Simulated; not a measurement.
# C3O: a trial structure relaxed, part 2 of 4

The task: take a trial cell of C3O to zero force and stress.

DFT PBE+D3(BJ), scalar-relativistic, plane waves, PAW. Earlier steps stand in the parts before.

## Step 4: A loose first relaxation

Input file input.yaml:

```yaml
crystal:
  lattice:
    - [3.23180047, 0.0, 0.0]
    - [0.0, 3.23180047, 0.0]
    - [0.0, 0.0, 4.36768832]
  atoms:
    - { symbol: C, position: [0.0, 0.5, 0.0] }
    - { symbol: C, position: [0.5, 0.0, 0.0] }
    - { symbol: C, position: [0.0, 0.0, 0.5] }
    - { symbol: O, position: [0.5, 0.5, 0.5] }
basis:
  ecutwfc: 420
kpoints:
  mp_grid: { grid: [6, 6, 4] }
hamiltonian:
  xc: pbe
  dispersion: d3bj
scf:
  occupations: { method: gaussian, width: 0.1 }
  lower_state_search: "off"
output:
  forces: true
  stress: true
  eigenvalues: true
relax:
  adjacent_minimum: "off"
  f_tol: 0.04
  max_steps: 70
  cell: { stress_tol: 0.4 }
```

Launch:

```
dft run input.yaml --threads 1 --pin off --max-ram 2560MiB --backend cpu --events-out ev --progress --plain --runs-dir out
```

The program printed:

```text
Warning: RAYON_NUM_THREADS=1 ignored (pool sized by the plan → 1); use --threads N
Engine: dft, aarch64-unknown-linux-gnu
[... 4 set-up lines as earlier in the session ...]
  parameter kappa = 0.804
  parameter beta = 0.06672455060314922
  exchange = pbe_x(kappa = kappa, mu = beta*pi^2/3)
  correlation = pbe_c(beta = beta)
Crystal: 4 atoms, lattice volume = 45.618 Å³
Basis set: ecut = 420 eV, 895 PW (Γ), exchange–correlation on 48×48×60 points (8 copies of the dense FFT grid, shifted against one another)
Bands: 13, of which v1, the nominal top of the filled ones, is band 9 counted from 1 (8 counted from 0)
[... 2 set-up lines as earlier in the session ...]
k-points: 30 of 144
Non-local potential: C, projectors of the file, l = 0: 2, l = 1: 2, l = 2: 1
Non-local potential: O, projectors of the file, l = 0: 2, l = 1: 2, l = 2: 1
PAW form: soft (Blöchl's): semilocal exchange-correlation on the pseudo side does not see the compensation charge
PAW one-centre angular grid: C, 110 points (default); XC on 64 Gauss nodes
PAW one-centre angular grid: O, 110 points (default); XC on 64 Gauss nodes
Initial density: superposition of atomic densities (neutral atoms: chi_scale 0, normalization atom), corrected by the library's trained network
Initial wavefunctions: pseudopotential atomic-orbital guess
Functional: x = pbe(κ = 0.804, μ = 0.2195149727645171), c = pbe(β = 0.06672455060314922)
SCF iter   1: F=—  HF=-1301.879990 eV  |F-HF|=—  |Δ(HF+E_count)|=         —  Δρ=1.29e-2  dr2=9.26e-2  ethr=1.77e-3  ⟨swp⟩=4.7  Hψ=1843  notcnv=0
preconditioner: auto → none  [metal: Δε(μ)=0.120 eV  Ē_g=7.503 eV  σ=0.100 eV  W_gap=0.46  n_scr=6 (ndim 8)  ℏωp=23.3 eV  f_vac=0.000  D(μ)=1.93/eV (n_scr^D=18)  sad-step TF]
SCF iter   2: F=—  HF=-1301.870926 eV  |F-HF|=—  |Δ(HF+E_count)|=   9.06e-3  Δρ=8.02e-3  dr2=5.55e-2  ethr=5.14e-4  ⟨swp⟩=1.0  Hψ=630  notcnv=0
SCF iter   3: F=—  HF=-1301.863323 eV  |F-HF|=—  |Δ(HF+E_count)|=   7.60e-3  Δρ=2.39e-3  dr2=9.92e-4  ethr=3.08e-4  ⟨swp⟩=1.4  Hψ=427  notcnv=0
SCF iter   4: F=—  HF=-1301.863293 eV  |F-HF|=—  |Δ(HF+E_count)|=   3.05e-5  Δρ=2.55e-4  dr2=6.18e-5  ethr=5.51e-6  ⟨swp⟩=2.2  Hψ=521  notcnv=0
SCF iter   5: F=—  HF=-1301.863293 eV  |F-HF|=—  |Δ(HF+E_count)|=   1.65e-7  Δρ=5.02e-5  dr2=1.19e-6  ethr=3.44e-7  ⟨swp⟩=1.4  Hψ=421  notcnv=0
SCF iter   6: F=-1301.863293 eV  HF=-1301.863293 eV  |F-HF|=2.48e-8  |Δ(HF+E_count)|=   2.01e-7  Δρ=1.27e-5  dr2=4.14e-8  ethr=5.56e-10  ⟨swp⟩=5.1  Hψ=1801  notcnv=0
SCF 1 converged in 6 iterations: F = -1301.863293 eV  dr2 = 4.14e-8
relax step   1: F+E_penalty+E_count = -1301.86329319 eV  Δ(F+E_penalty+E_count) = +0.000e0 eV  max|allowed force component| = 1.824e-29 eV/Å  Δτ_max = 0.0000 Å  P = -31.042 GPa  Ω = 45.618 Å³  (6 SCF iters, dr2 threshold 1.00e-7 eV, accepted)
Crystal: 4 atoms, lattice volume = 40.635 Å³
Basis set: ecut = 420 eV, 791 PW (Γ), exchange–correlation on 48×48×60 points (8 copies of the dense FFT grid, shifted against one another)
Initial density: handed on by an earlier stage of this run
Initial wavefunctions: those handed on with the density
iter 1 solved again at ethr=6.80e-4 eV; its pass at ethr=3.10e-3 eV (dr2=1.22e-1 eV) is discarded
SCF iter   1: F=—  HF=-1303.061502 eV  |F-HF|=—  |Δ(HF+E_count)|=         —  Δρ=1.14e-2  dr2=1.22e-1  ethr=6.80e-4  ⟨swp⟩=1.0  Hψ=2837  notcnv=0
preconditioner: auto → none  [metal: Δε(μ)=0.040 eV  Ē_g=8.042 eV  σ=0.100 eV  W_gap=0.22  n_scr=6 (ndim 8)  ℏωp=24.7 eV  f_vac=0.000  D(μ)=2.63/eV (n_scr^D=28)]
SCF iter   2: F=—  HF=-1303.044061 eV  |F-HF|=—  |Δ(HF+E_count)|=   1.74e-2  Δρ=5.25e-3  dr2=2.01e-2  ethr=6.80e-4  ⟨swp⟩=1.1  Hψ=397  notcnv=0
SCF iter   3: F=—  HF=-1303.041042 eV  |F-HF|=—  |Δ(HF+E_count)|=   3.02e-3  Δρ=9.78e-4  dr2=1.99e-4  ethr=1.12e-4  ⟨swp⟩=1.3  Hψ=414  notcnv=0
SCF iter   4: F=—  HF=-1303.041054 eV  |F-HF|=—  |Δ(HF+E_count)|=   1.16e-5  Δρ=1.64e-4  dr2=1.62e-5  ethr=1.10e-6  ⟨swp⟩=2.1  Hψ=669  notcnv=0
iter 5 did not close the SCF: its close was put off for the readings that it lacked (scf_convergence_deferred on its scf_iter line)
SCF iter   5: F=-1303.041053 eV  HF=-1303.041052 eV  |F-HF|=1.48e-7  |Δ(HF+E_count)|=   1.48e-6  Δρ=2.33e-5  dr2=5.59e-8  ethr=9.00e-8  ⟨swp⟩=1.4  Hψ=418  notcnv=0
SCF iter   6: F=-1303.041053 eV  HF=-1303.041053 eV  |F-HF|=2.18e-9  |Δ(HF+E_count)|=   1.58e-7  Δρ=3.22e-6  dr2=1.50e-9  ethr=3.10e-10  ⟨swp⟩=2.1  Hψ=1375  notcnv=0
SCF 2 converged in 6 iterations: F = -1303.041053 eV  dr2 = 1.50e-9
relax step   2: F+E_penalty+E_count = -1303.04105262 eV  Δ(F+E_penalty+E_count) = -1.178e0 eV  max|allowed force component| = 1.282e-30 eV/Å  Δτ_max = 0.0000 Å  P = -29.906 GPa  Ω = 40.635 Å³  energy of the carried Pulay correction = +1.915e-2 eV  (6 SCF iters, dr2 threshold 4.00e-7 eV, accepted)
Crystal: 4 atoms, lattice volume = 36.638 Å³
Basis set: ecut = 420 eV, 691 PW (Γ), exchange–correlation on 48×48×60 points (8 copies of the dense FFT grid, shifted against one another)
iter 1 solved again at ethr=9.98e-4 eV; its pass at ethr=3.10e-3 eV (dr2=1.80e-1 eV) is discarded
SCF iter   1: F=—  HF=-1304.090624 eV  |F-HF|=—  |Δ(HF+E_count)|=         —  Δρ=1.58e-2  dr2=1.79e-1  ethr=9.98e-4  ⟨swp⟩=1.0  Hψ=2866  notcnv=0
preconditioner: auto → none  [insulator: Δε(μ)=0.133 eV  Ē_g=8.642 eV  σ=0.100 eV  W_gap=0.56  n_scr=6 (ndim 8)  ℏωp=26.0 eV  f_vac=0.000  D(μ)=1.47/eV (n_scr^D=14)  ε∞_Penn≈10.1]
SCF iter   2: F=—  HF=-1304.066886 eV  |F-HF|=—  |Δ(HF+E_count)|=   2.37e-2  Δρ=7.75e-3  dr2=2.65e-2  ethr=9.96e-4  ⟨swp⟩=1.2  Hψ=397  notcnv=0
SCF iter   3: F=—  HF=-1304.062681 eV  |F-HF|=—  |Δ(HF+E_count)|=   4.20e-3  Δρ=8.37e-4  dr2=6.91e-5  ethr=1.47e-4  ⟨swp⟩=1.1  Hψ=442  notcnv=0
SCF iter   4: F=—  HF=-1304.062734 eV  |F-HF|=—  |Δ(HF+E_count)|=   5.28e-5  Δρ=1.22e-4  dr2=2.15e-6  ethr=3.84e-7  ⟨swp⟩=2.5  Hψ=786  notcnv=0
iter 5 did not close the SCF: its close was put off for the readings that it lacked (scf_convergence_deferred on its scf_iter line)
SCF iter   5: F=-1304.062736 eV  HF=-1304.062736 eV  |F-HF|=9.29e-8  |Δ(HF+E_count)|=   2.21e-6  Δρ=2.17e-5  dr2=1.42e-7  ethr=1.19e-8  ⟨swp⟩=2.6  Hψ=676  notcnv=0
SCF iter   6: F=-1304.062736 eV  HF=-1304.062736 eV  |F-HF|=8.30e-11  |Δ(HF+E_count)|=   6.22e-9  Δρ=2.37e-6  dr2=1.21e-9  ethr=7.88e-10  ⟨swp⟩=2.0  Hψ=1219  notcnv=0
WARN: dispersion: an atom stands within reach of a switch of its C6 between two reference coordination numbers of its element: through that C6 alone, e_disp changes by 0.025 eV or more while the distances to its neighbours run over a stretch of 0.05 Å that contains this geometry (sites counted from 0 in the run's list of atoms or, in a supercell that it derives, in that cell's: here a list of 4) — site 0 (C): coordination number 1.697 (about 1.31 to 2.09 with every neighbour 0.05 Å farther or nearer), switch near 1.493 between the references 1.998 (weight 0.84) and 0.987 (weight 0.16), e_disp changing by some 0.05 eV; site 1 (C): coordination number 1.697 (about 1.31 to 2.09 with every neighbour 0.05 Å farther or nearer), switch near 1.493 between the references 1.998 (weight 0.84) and 0.987 (weight 0.16), e_disp changing by some 0.05 eV; some 0.11 eV in sum. This is how the published method behaves, and the energy and the forces stay consistent. Where you compare this geometry's total energy with another's, compare their components.e_disp too, and, where the geometries are yours to choose, keep both on one side of the switch, which a site's coordination number tells: a relaxation that ends in reach of it can search the other side under relax.adjacent_minimum: search, except where no move that the cell, the constraints and the symmetry allow carries the atom there
SCF 3 converged in 6 iterations: F = -1304.062736 eV  dr2 = 1.21e-9
relax step   3: F+E_penalty+E_count = -1304.06273613 eV  Δ(F+E_penalty+E_count) = -1.022e0 eV  max|allowed force component| = 1.289e-28 eV/Å  Δτ_max = 0.0000 Å  P = -26.974 GPa  Ω = 36.638 Å³  energy of the carried Pulay correction = +3.629e-2 eV  (6 SCF iters, dr2 threshold 4.00e-7 eV, accepted)
[... from here on, the SCF cycles and remarks between the steps are left out ...]
relax step   4: F+E_penalty+E_count = -1305.25450742 eV  Δ(F+E_penalty+E_count) = -1.192e0 eV  max|allowed force component| = 1.962e-29 eV/Å  Δτ_max = 0.0000 Å  P = -21.098 GPa  Ω = 33.245 Å³  energy of the carried Pulay correction = +5.227e-2 eV  (6 SCF iters, dr2 threshold 4.00e-7 eV, accepted)
relax step   5: F+E_penalty+E_count = -1306.24751157 eV  Δ(F+E_penalty+E_count) = -9.930e-1 eV  max|allowed force component| = 9.072e-30 eV/Å  Δτ_max = 0.0000 Å  P = -12.255 GPa  Ω = 30.185 Å³  energy of the carried Pulay correction = +6.794e-2 eV  (7 SCF iters, dr2 threshold 4.00e-7 eV, accepted)
relax step   6: F+E_penalty+E_count = -1306.97156470 eV  Δ(F+E_penalty+E_count) = -7.241e-1 eV  max|allowed force component| = 5.867e-30 eV/Å  Δτ_max = 0.0000 Å  P = +4.286 GPa  Ω = 27.694 Å³  energy of the carried Pulay correction = +8.174e-2 eV  (10 SCF iters, dr2 threshold 4.00e-7 eV, accepted)
relax step   7: F+E_penalty+E_count = -1307.21821728 eV  Δ(F+E_penalty+E_count) = -2.467e-1 eV  max|allowed force component| = 4.437e-30 eV/Å  Δτ_max = 0.0000 Å  P = +12.058 GPa  Ω = 27.223 Å³  energy of the carried Pulay correction = +8.470e-2 eV  (8 SCF iters, dr2 threshold 4.00e-7 eV, accepted)
relax step   8: F+E_penalty+E_count = -1307.37510764 eV  Δ(F+E_penalty+E_count) = -1.569e-1 eV  max|allowed force component| = 2.367e-30 eV/Å  Δτ_max = 0.0000 Å  P = +7.388 GPa  Ω = 28.134 Å³  energy of the carried Pulay correction = +7.989e-2 eV  (7 SCF iters, dr2 threshold 4.00e-7 eV, accepted)
relax step   9: F+E_penalty+E_count = -1307.44578750 eV  Δ(F+E_penalty+E_count) = -7.068e-2 eV  max|allowed force component| = 2.524e-29 eV/Å  Δτ_max = 0.0000 Å  P = +4.116 GPa  Ω = 29.063 Å³  energy of the carried Pulay correction = +7.510e-2 eV  (8 SCF iters, dr2 threshold 4.00e-7 eV, accepted)
relax step  10: F+E_penalty+E_count = -1307.45232614 eV  Δ(F+E_penalty+E_count) = -6.539e-3 eV  max|allowed force component| = 2.884e-30 eV/Å  Δτ_max = 0.0000 Å  P = +0.191 GPa  Ω = 29.851 Å³  energy of the carried Pulay correction = +7.099e-2 eV  (6 SCF iters, dr2 threshold 4.00e-7 eV, accepted)
relax step  11: F+E_penalty+E_count = -1307.56985274 eV  Δ(F+E_penalty+E_count) = -1.175e-1 eV  max|allowed force component| = 6.582e-30 eV/Å  Δτ_max = 0.0000 Å  P = +2.704 GPa  Ω = 29.851 Å³  stress off target by 1.05e1 GPa  SCF on the basis re-selected at this cell (its energy is not comparable with the rows above)  (6 SCF iters)
relax step  12: F+E_penalty+E_count = -1307.61942748 eV  Δ(F+E_penalty+E_count) = -4.957e-2 eV  max|allowed force component| = 2.534e-29 eV/Å  Δτ_max = 0.0000 Å  P = +1.417 GPa  Ω = 30.848 Å³  energy of the carried Pulay correction = -6.442e-3 eV  (7 SCF iters, dr2 threshold 4.00e-7 eV, accepted)
relax step  13: F+E_penalty+E_count = -1307.62654550 eV  Δ(F+E_penalty+E_count) = -7.118e-3 eV  max|allowed force component| = 2.169e-30 eV/Å  Δτ_max = 0.0000 Å  P = +0.266 GPa  Ω = 31.591 Å³  energy of the carried Pulay correction = -1.105e-2 eV  (7 SCF iters, dr2 threshold 4.00e-7 eV, accepted)
relax step  14: F+E_penalty+E_count = -1307.62568056 eV  Δ(F+E_penalty+E_count) = +8.649e-4 eV  max|allowed force component| = 2.268e-30 eV/Å  Δτ_max = 0.0000 Å  P = -0.130 GPa  Ω = 31.824 Å³  energy of the carried Pulay correction = -1.248e-2 eV  (6 SCF iters, dr2 threshold 4.00e-7 eV, accepted)
relax step  15: F+E_penalty+E_count = -1307.65295744 eV  Δ(F+E_penalty+E_count) = -2.728e-2 eV  max|allowed force component| = 2.268e-30 eV/Å  Δτ_max = 0.0000 Å  P = +0.850 GPa  Ω = 31.824 Å³  stress off target by 2.35e0 GPa  SCF on the basis re-selected at this cell (its energy is not comparable with the rows above)  (6 SCF iters)
relax step  16: F+E_penalty+E_count = -1307.65507273 eV  Δ(F+E_penalty+E_count) = -2.115e-3 eV  max|allowed force component| = 8.480e-30 eV/Å  Δτ_max = 0.0000 Å  P = +0.312 GPa  Ω = 32.450 Å³  energy of the carried Pulay correction = -4.212e-3 eV  (6 SCF iters, dr2 threshold 4.00e-7 eV, accepted)
relax step  17: F+E_penalty+E_count = -1307.65337715 eV  Δ(F+E_penalty+E_count) = +1.696e-3 eV  max|allowed force component| = 3.340e-30 eV/Å  Δτ_max = 0.0000 Å  P = +0.047 GPa  Ω = 32.791 Å³  energy of the carried Pulay correction = -6.722e-3 eV  (6 SCF iters, dr2 threshold 4.00e-7 eV, accepted)
iter 1 solved again at ethr=1.57e-7 eV; its pass at ethr=3.10e-3 eV (dr2=2.83e-5 eV) is discarded
SCF iter   1: F=—  HF=-1307.661164 eV  |F-HF|=—  |Δ(HF+E_count)|=         —  Δρ=4.01e-4  dr2=8.35e-6  ethr=1.57e-7  ⟨swp⟩=3.0  Hψ=3008  notcnv=0
preconditioner: auto → none  [metal: Δε(μ)=0.032 eV  Ē_g=12.525 eV  σ=0.100 eV  W_gap=0.18  n_scr=4 (ndim 8)  ℏωp=27.5 eV  f_vac=0.000  D(μ)=5.41/eV (n_scr^D=86)]
SCF iter   2: F=—  HF=-1307.661271 eV  |F-HF|=—  |Δ(HF+E_count)|=   1.06e-4  Δρ=1.90e-4  dr2=1.48e-6  ethr=4.64e-8  ⟨swp⟩=2.7  Hψ=618  notcnv=0
SCF iter   3: F=—  HF=-1307.661285 eV  |F-HF|=—  |Δ(HF+E_count)|=   1.44e-5  Δρ=2.63e-5  dr2=3.23e-8  ethr=8.22e-9  ⟨swp⟩=2.0  Hψ=651  notcnv=0
SCF iter   4: F=—  HF=-1307.661285 eV  |F-HF|=—  |Δ(HF+E_count)|=   2.87e-7  Δρ=6.29e-6  dr2=6.42e-9  ethr=1.79e-10  ⟨swp⟩=2.0  Hψ=658  notcnv=0
iter 5 did not close the SCF: its close was put off for the readings that it lacked (scf_convergence_deferred on its scf_iter line)
SCF iter   5: F=-1307.661285 eV  HF=-1307.661285 eV  |F-HF|=5.48e-11  |Δ(HF+E_count)|=   2.80e-9  Δρ=1.15e-6  dr2=4.47e-10  ethr=3.57e-11  ⟨swp⟩=2.1  Hψ=652  notcnv=0
SCF iter   6: F=-1307.661285 eV  HF=-1307.661285 eV  |F-HF|=3.87e-12  |Δ(HF+E_count)|=  2.91e-10  Δρ=1.20e-7  dr2=7.55e-12  ethr=2.48e-12  ⟨swp⟩=2.1  Hψ=1261  notcnv=0
WARN: dispersion: an atom stands within reach of a switch of its C6 between two reference coordination numbers of its element: through that C6 alone, e_disp changes by 0.025 eV or more while the distances to its neighbours run over a stretch of 0.05 Å that contains this geometry (sites counted from 0 in the run's list of atoms or, in a supercell that it derives, in that cell's: here a list of 4) — site 2 (C): coordination number 3.785 (about 3.42 to 4.15 with every neighbour 0.05 Å farther or nearer), switch near 3.492 between the references 3.984 (weight 0.91) and 2.999 (weight 0.09), e_disp changing by some 0.03 eV. This is how the published method behaves, and the energy and the forces stay consistent. Where you compare this geometry's total energy with another's, compare their components.e_disp too, and, where the geometries are yours to choose, keep both on one side of the switch, which a site's coordination number tells: a relaxation that ends in reach of it can search the other side under relax.adjacent_minimum: search, except where no move that the cell, the constraints and the symmetry allow carries the atom there
SCF 18 converged in 6 iterations: F = -1307.661285 eV  dr2 = 7.55e-12
relax step  18: F+E_penalty+E_count = -1307.66128517 eV  Δ(F+E_penalty+E_count) = -7.908e-3 eV  max|allowed force component| = 4.856e-30 eV/Å  Δτ_max = 0.0000 Å  P = +0.106 GPa  Ω = 32.791 Å³  stress off target by 3.60e-1 GPa  SCF on the basis re-selected at this cell (its energy is not comparable with the rows above)  (6 SCF iters)
basis re-selected at this cell: Δ(F+E_penalty+E_count) = -7.908e-3 eV, ΔP = +0.060 GPa vs the last step (what re-selecting the basis moved, of the pressure what is left beyond the Pulay correction that the steps carried, after the strain that the cell walked since its last selection, with what the two solves' SCF thresholds leave and, on support functions, any second-order correction that the steps lacked; it is no measure of the basis error at this ecutwfc). This SCF's stress stands 3.60e-1 GPa from its target on what of the cell is left free (relax.cell.stress_tol is 4.00e-1 GPa) and its largest allowed force component is 4.86e-30 eV/Å (relax.f_tol is 4.00e-2 eV/Å): within both
SCF converged after 6 iterations
Free energy (F): -1307.661285 eV
Harris-Foulkes:  -1307.661285 eV  (|F-HF|=3.87e-12)
Internal energy: -1307.634235 eV  (E = F + TS)
E sigma→0 (E₀):  -1307.647760 eV
Entropy (-TS):   -0.027050 eV (-6.763 meV/atom)
Fermi energy:    8.029679 eV
--- Per-component energies (eV) ---
  E_band       = -20.799041
  E_kinetic    = 425.122449
  E_local      = -701.835266  (includes V_loc(G=0)·N_el)
  E_nonlocal   = 130.554904
  E_hartree    = 220.913864
  E_xc         = -212.907377
  E_vxc        = -266.287290  (∫ρ·V_xc dr)
  E_paw        = -451.317030  (= ΣΔE_a)
  E_vpaw       = -50.183911  (= ΣTr[D̂ρ^β])
  E_aug_tail   = 0.002370  (compensation charges beyond the density's cutoff)
  E_ewald      = -717.697525
  E_disp       = -0.470623  (pairwise vdW)
  E_smearing   = -0.027050  (= −TS)
  E_closure    = 0.000000  (closes the sum)
  Σ components = -1307.661285   (vs F -1307.661285, Δ=0.00e0)
--- Forces (eV/Å), atoms counted from 1 ---
  atom   1  C      0.00000000     0.00000000     0.00000000
  atom   2  C     -0.00000000     0.00000000     0.00000000
  atom   3  C     -0.00000000    -0.00000000     0.00000000
  atom   4  O      0.00000000     0.00000000     0.00000000
  max |Σ_I F_I| component: 5.82e-30 eV/Å
--- Stress (GPa, compression-positive) ---
       -0.020769       0.000000       0.000000
        0.000000      -0.020769       0.000000
        0.000000       0.000000       0.360436
  P = ⅓ Tr σ = 0.1063 GPa (1.063 kbar)
--- Band table (eV; the first three rows and the last of 30) ---
  k-point 0: bands = ["-17.0670", "-10.5430", "-1.4180", "0.6102", "0.6102", "2.3324", "4.4672", "5.2617", "5.2617", "10.8979", "14.3274", "14.4931", "16.0760"]
  k-point 1: bands = ["-17.0656", "-10.5589", "-1.1414", "0.6102", "0.6102", "1.7991", "4.6239", "5.2606", "5.2606", "10.7396", "14.4976", "15.4171", "16.0674"]
  k-point 2: bands = ["-17.0641", "-10.5746", "-0.7612", "0.6107", "0.6107", "1.2108", "4.7371", "5.2600", "5.2600", "10.6230", "14.5019", "16.0572", "16.5609"]
  k-point 29: bands = ["-12.1299", "-4.6164", "-4.6164", "-1.6352", "-1.6294", "0.2842", "1.3086", "1.3086", "3.6622", "8.5792", "9.6533", "9.6533", "18.1839"]
--- Relaxed structure (15 steps of the walk, 15 accepted, 3 SCFs on fresh bases) ---
  F+E_penalty+E_count = -1307.66128517 eV   max|allowed force component| = 4.856e-30 eV/Å   (the final SCF, on the basis selected at the relaxed cell)
  cell:  # Å, volume = 32.7912 Å³
    - [2.348031868809914, 2.8798473461314502e-33, 0.0]
    - [2.8798473461314502e-33, 2.348031868809914, 0.0]
    - [0.0, 0.0, 5.947695844615662]
  atoms:
    - { symbol: C, position: [-1.0664487082678488e-35, 0.5, 0.0] }
    - { symbol: C, position: [0.5, -1.8913824293972625e-36, 0.0] }
    - { symbol: C, position: [3.443770931064138e-35, 3.2880956080291305e-36, 0.5] }
    - { symbol: O, position: [0.5, 0.5, 0.5] }
```

It took 17 s on 1 thread of Arm Neoverse V2, shared host; peak memory 0.29 GiB.

The steps of the relaxation:

```csv
step,E - E(step 1) (eV/cell),largest force component (eV/Å),pressure (GPa),volume (Å³)
1,0.0000,0.0000,-31.04,45.62
2,-1.1778,0.0000,-29.91,40.64
3,-2.1994,0.0000,-26.97,36.64
4,-3.3912,0.0000,-21.10,33.25
5,-4.3842,0.0000,-12.26,30.18
6,-5.1083,0.0000,4.29,27.69
7,-5.3549,0.0000,12.06,27.22
8,-5.5118,0.0000,7.39,28.13
9,-5.5825,0.0000,4.12,29.06
10,-5.5890,0.0000,0.19,29.85
11,-5.7066,0.0000,2.70,29.85
12,-5.7561,0.0000,1.42,30.85
13,-5.7633,0.0000,0.27,31.59
14,-5.7624,0.0000,-0.13,31.82
15,-5.7897,0.0000,0.85,31.82
16,-5.7918,0.0000,0.31,32.45
17,-5.7901,0.0000,0.05,32.79
18,-5.7980,0.0000,0.11,32.79
```

Step 1 is the start. Steps 11, 15, 18 each repeat the geometry before them on a plane-wave basis chosen anew, so the energy can jump there without any move. The walk judges its steps with a correction for the finite basis (Pulay term) that this column leaves out, so accepted steps can climb here and lower ones be refused.

|  | before | after | change |
| --- | --- | --- | --- |
| a (Å) | 3.232 | 2.348 | -27.3 % |
| b (Å) | 3.232 | 2.348 | -27.3 % |
| c (Å) | 4.368 | 5.948 | +36.2 % |
| volume (Å³/atom) | 11.40 | 8.20 | -28.1 % |
| shortest distance (Å) | 2.285 | 1.660 | -27.3 % |
| space group (0.01 Å) | P4/mmm | P4/mmm | same |

The run keeps the 16 symmetry operations of the start, so it could not have lowered the symmetry.

## Step 5: Spin check on a coarse mesh

Input file input.yaml:

```yaml
crystal:
  lattice:
    - [2.3480318688, 0.0, 0.0]
    - [0.0, 2.3480318688, 0.0]
    - [0.0, 0.0, 5.9476958446]
  atoms:
    - { symbol: C, position: [0.0, 0.5, 0.0], spin: 1.0 }
    - { symbol: C, position: [0.5, 0.0, 0.0], spin: 1.0 }
    - { symbol: C, position: [0.0, 0.0, 0.5], spin: 1.0 }
    - { symbol: O, position: [0.5, 0.5, 0.5], spin: 1.0 }
basis:
  ecutwfc: 420
kpoints:
  mp_grid: { grid: [8, 8, 4] }
hamiltonian:
  xc: pbe
  dispersion: d3bj
scf:
  occupations: { method: gaussian, width: 0.1 }
  lower_state_search: "off"
output:
  forces: true
  stress: true
  eigenvalues: true
  populations: true
magnetization:
  spin_polarized: true
```

Launch:

```
dft run input.yaml --threads 1 --pin off --max-ram 2560MiB --backend cpu --events-out ev --progress --plain --runs-dir out
```

The program printed, shortened:

```text
[...]
SCF converged after 28 iterations
Magnetization: 0.7335 μB (9.3667 up, 8.6333 down)
Absolute magnetization: 0.7340 μB (∫|ρ↑−ρ↓|, with the PAW one-centre terms)
Spin contamination: 0.0183 ħ² per cell (⟨S²⟩ above its minimum at these occupations)
[...]
--- Band table (eV; the first three rows and the last of 90) ---
  k-point 0 ↑: bands = ["-17.0501", "-10.6643", "-1.5701", "0.6459", "0.6459", "2.2249", "4.1661", "5.1380", "5.1380", "10.4526", "14.2544", "14.3600", "15.9324", "16.4655", "16.4655"]
[...]
--- Löwdin populations: 4 sites ---
  site symbol       q [e]    m [muB]
     0      C      3.9918     0.0261
     1      C      3.9918     0.0261
     2      C      3.7938     0.6414
     3      O      6.1151     0.0331
  spilling = 0.005969 (of n_electrons = 18.000000)
```

Wall time 5.2 s (1 thread of Arm Neoverse V2, shared host); peak memory 0.28 GiB.

Site by site:

```tsv
atom	moment in the atom's sphere (μB)	Löwdin electrons
C1	0.01	3.99
C2	0.01	3.99
C3	0.35	3.79
O4	0.05	6.12
```

The same cell is solved with trial moments on C and O. The largest site moment that stays is 0.35 μB and the cell's total 0.73 μB. The workflow keeps spin only above 0.25 μB on a site, so spin is kept from here on.

[end of part 2 of 4]
